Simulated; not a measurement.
# 3 C2H6 + 3 HCl in a periodic box: molecular dynamics, part 3 of 3

The plan is to see how the packed molecules move, order and perhaps react. The start is relaxed first. Runs: 30 steps of 0.5 fs under a Langevin thermostat at 500 K; 60 steps of 0.5 fs at constant energy, with velocities drawn for 500 K. The molecules were packed at random to 0.702 g/cm³.

DFT r2SCAN, plane waves, PAW, scalar-relativistic, no spin polarisation. Earlier steps stand in the parts before.

## Step 11: Snapshots as a file

Positions (Å) and forces (eV/Å):

```xyz
30
Lattice="7.785 0.000 0.000 0.000 7.785 0.000 0.000 0.000 7.785" Properties=species:S:1:pos:R:3:forces:R:3 pbc="T T T" time_fs=10.0 T=466 dE=0.1269
C     4.844    3.251    1.230    1.058   -1.263   -0.310
C     6.330    3.694    1.303   -1.196   -0.350    1.545
H     4.713    2.476    2.012   -0.123   -0.125   -0.917
H     4.104    3.964    1.466   -0.600    1.373    0.199
H     4.647    2.914    0.169    0.073   -0.048    1.449
H     6.428    4.568    0.666    0.761   -0.248   -0.086
H     6.640    3.920    2.376   -0.431    0.025   -1.303
H     6.835    2.762    1.042    0.653    0.656   -0.440
C     6.179   -0.170    5.549    0.376    2.122   -0.494
C     5.781    0.742    4.329   -1.171    0.911    2.532
H     5.358   -0.260    6.288    0.508    0.384   -0.392
H     6.422   -1.162    5.244    0.483   -0.702   -0.269
H     7.078    0.378    5.960   -0.937   -1.048    0.092
H     6.502    0.890    3.548    0.584    0.001    0.075
H     4.886    0.372    3.897   -0.860   -0.640   -0.736
H     5.414    1.733    4.774    0.880   -0.990   -0.749
C     2.755    0.975    7.783   -0.286   -0.703   -0.206
C     1.755   -0.169    7.614    0.056   -0.378   -0.392
H     2.934    1.311    6.776    0.277    0.881   -0.171
H     2.286    1.725    8.428    0.251    0.178   -0.412
H     3.728    0.724    8.220   -0.395   -0.320    0.006
H     1.413   -0.477    8.576   -0.386   -0.370    0.590
H     0.891    0.178    7.029    0.234    0.057    0.235
H     2.096   -1.077    7.078    0.288    0.567    0.263
Cl    1.825    6.286    3.301   -0.831   -1.033   -0.595
H     1.087    5.369    2.673    0.753    1.019    0.643
Cl    6.207    7.349    1.317    0.050    0.045   -0.174
H     6.919    7.464    0.249   -0.114   -0.031    0.072
Cl    3.638    4.176    5.607   -0.857    0.282    0.053
H     2.388    4.566    5.689    0.899   -0.252   -0.111
30
Lattice="7.785 0.000 0.000 0.000 7.785 0.000 0.000 0.000 7.785" Properties=species:S:1:pos:R:3:forces:R:3 pbc="T T T" time_fs=20.0 T=428 dE=0.2716
C     4.817    3.258    1.262    0.700   -2.568   -1.845
C     6.285    3.593    1.234    2.463    0.191    0.907
H     4.577    2.369    1.898    0.234    1.159    0.093
H     4.225    4.114    1.411   -1.061    0.816    0.459
H     4.589    2.798    0.242    0.030    1.046    1.112
H     6.629    4.451    0.640   -0.990    0.444    0.386
H     6.819    3.710    2.263   -1.077   -0.277   -1.543
H     6.855    2.862    0.658   -0.053   -0.741    0.546
C     6.147   -0.067    5.497   -0.019   -0.487    2.523
C     5.821    0.709    4.283    0.835    1.877   -0.167
H     5.362   -0.077    6.285    0.073   -0.220   -0.654
H     6.476   -1.080    5.312   -0.497   -0.548   -0.373
H     7.011    0.266    6.087    0.064    0.741   -0.513
H     6.647    0.544    3.602   -0.073    0.091   -0.428
H     4.899    0.385    3.804   -0.057    0.126    0.025
H     5.825    1.840    4.464   -0.417   -1.488   -0.167
C     2.698    1.002    7.775    0.727    0.167    2.417
C     1.792   -0.213    7.685    0.501    0.986   -2.370
H     3.039    1.546    6.913   -0.077   -0.362   -0.845
H     2.193    1.780    8.396    0.357   -0.434   -0.255
H     3.611    0.688    8.364   -0.811    0.504   -0.655
H     1.527   -0.478    8.658   -0.480   -0.599    1.334
H     0.896    0.096    7.120    0.227   -0.553    0.064
H     2.314   -1.041    7.179   -0.471    0.177    0.123
Cl    1.854    6.329    3.278   -0.354   -0.455   -0.022
H     1.031    5.453    2.787    0.275    0.400    0.116
Cl    6.219    7.328    1.309   -0.141   -0.039   -0.112
H     7.006    7.743    0.391    0.052   -0.020   -0.121
Cl    3.594    4.168    5.674   -1.171    0.137   -0.368
H     2.344    4.311    5.262    1.214   -0.071    0.333
30
Lattice="7.785 0.000 0.000 0.000 7.785 0.000 0.000 0.000 7.785" Properties=species:S:1:pos:R:3:forces:R:3 pbc="T T T" time_fs=30.0 T=394 dE=0.3977
C     4.810    3.248    1.250   -1.036   -1.179   -0.022
C     6.319    3.482    1.135   -0.541    0.805    2.859
H     4.502    2.573    2.096    0.444   -0.034   -1.198
H     4.274    4.138    1.529    0.108    0.896    0.090
H     4.319    2.971    0.267    0.781   -0.108    1.289
H     6.340    4.519    0.782    1.090   -0.546   -0.434
H     6.767    3.479    2.226   -0.691    0.096   -2.016
H     6.848    2.714    0.590    0.098    0.218   -0.454
C     6.131   -0.005    5.543   -2.044    0.131   -1.217
C     5.906    0.703    4.210   -0.496    0.602   -1.028
H     5.204    0.032    6.143    0.688    0.318    0.257
H     6.221   -1.055    5.262    0.708   -0.036    0.587
H     6.973    0.495    5.963    0.646   -0.348    0.899
H     6.651    0.322    3.510    0.020    0.341    0.153
H     4.930    0.446    3.729    0.591    0.180    0.509
H     5.988    1.827    4.196   -0.136   -1.019    0.368
C     2.656    1.043    7.824    0.783   -0.290    1.341
C     1.834   -0.223    7.721   -0.088   -0.439   -2.172
H     2.977    1.381    6.846    0.119    0.212   -0.100
H     2.146    1.887    8.358    0.328   -0.727   -0.490
H     3.591    0.772    8.443   -1.350    0.601   -1.008
H     1.569   -0.600    8.642   -0.529   -0.536    2.159
H     0.889   -0.230    7.138    0.529    0.624    0.024
H     2.400   -1.052    7.265    0.089    0.407   -0.027
Cl    1.881    6.368    3.260    0.671    0.389    0.535
H     0.968    5.619    2.842   -0.729   -0.481   -0.385
Cl    6.229    7.307    1.294   -0.248   -0.185   -0.268
H     7.038    7.944    0.543    0.146    0.026   -0.196
Cl    3.545    4.162    5.739   -0.790   -0.068   -0.739
H     2.563    4.085    4.864    0.838    0.149    0.683
```

On run 2: The temperature starts at 500 K and averages 445 K in the second half, where it ranges from 392 to 514 K. The total energy strays from its start by at most 0.10 meV/atom, 0.2 % of the mean kinetic energy, so a step of 0.5 fs is short enough over this time. Over the second half H atoms stand 0.5 Å (root mean square) from where they began, and the farthest move is 1.4 Å.

## Step 12: Summary of results

What follows sums up all 3 parts.

| quantity | value |
| --- | --- |
| relaxation of the start | 4 moves, 0.725 eV lower |
| run 1: length | 30 steps of 0.5 fs |
| run 1: temperature, first and last step | 483 and 270 K |
| run 1: temperature, second half | mean 307 K, from 246 to 390 K |
| run 1: potential energy, second half | +22 meV/atom from this run's first step |
| run 1: mean square displacement, second half | H 0.035, C 0.010, Cl 0.002 Å² |
| run 2: length | 60 steps of 0.5 fs |
| run 2: temperature, first and last step | 500 and 394 K |
| run 2: temperature, second half | mean 445 K, from 392 to 514 K |
| run 2: potential energy, second half | +7 meV/atom from this run's first step |
| run 2: largest change of the total energy | 0.10 meV/atom |
| run 2: mean square displacement, second half | H 0.240, C 0.038, Cl 0.018 Å² |

What this shows: Mean temperatures of the second halves: 307 K, 445 K. In the last run: over the second half H atoms stand 0.5 Å (root mean square) from where they began, and the farthest move is 1.4 Å. 30 fs on 30 atoms is far too short and small for converged averages. The nuclei move classically, without zero-point motion, which matters most for hydrogen.

Wall times with 30 atoms in the input: r2SCAN relaxation, 2.2 min; r2SCAN dynamics run (2 runs), 9.8 to 15 min each. They ran on one thread of Intel Xeon Platinum 8488C (Sapphire Rapids). Launch command: `dft run input.yaml --threads 1 --pin off --max-ram 3072MiB --backend cpu --events-out ev --progress --plain --runs-dir out`. This isn't a like-for-like benchmark. The hosts were shared with other jobs. The program was a development build.
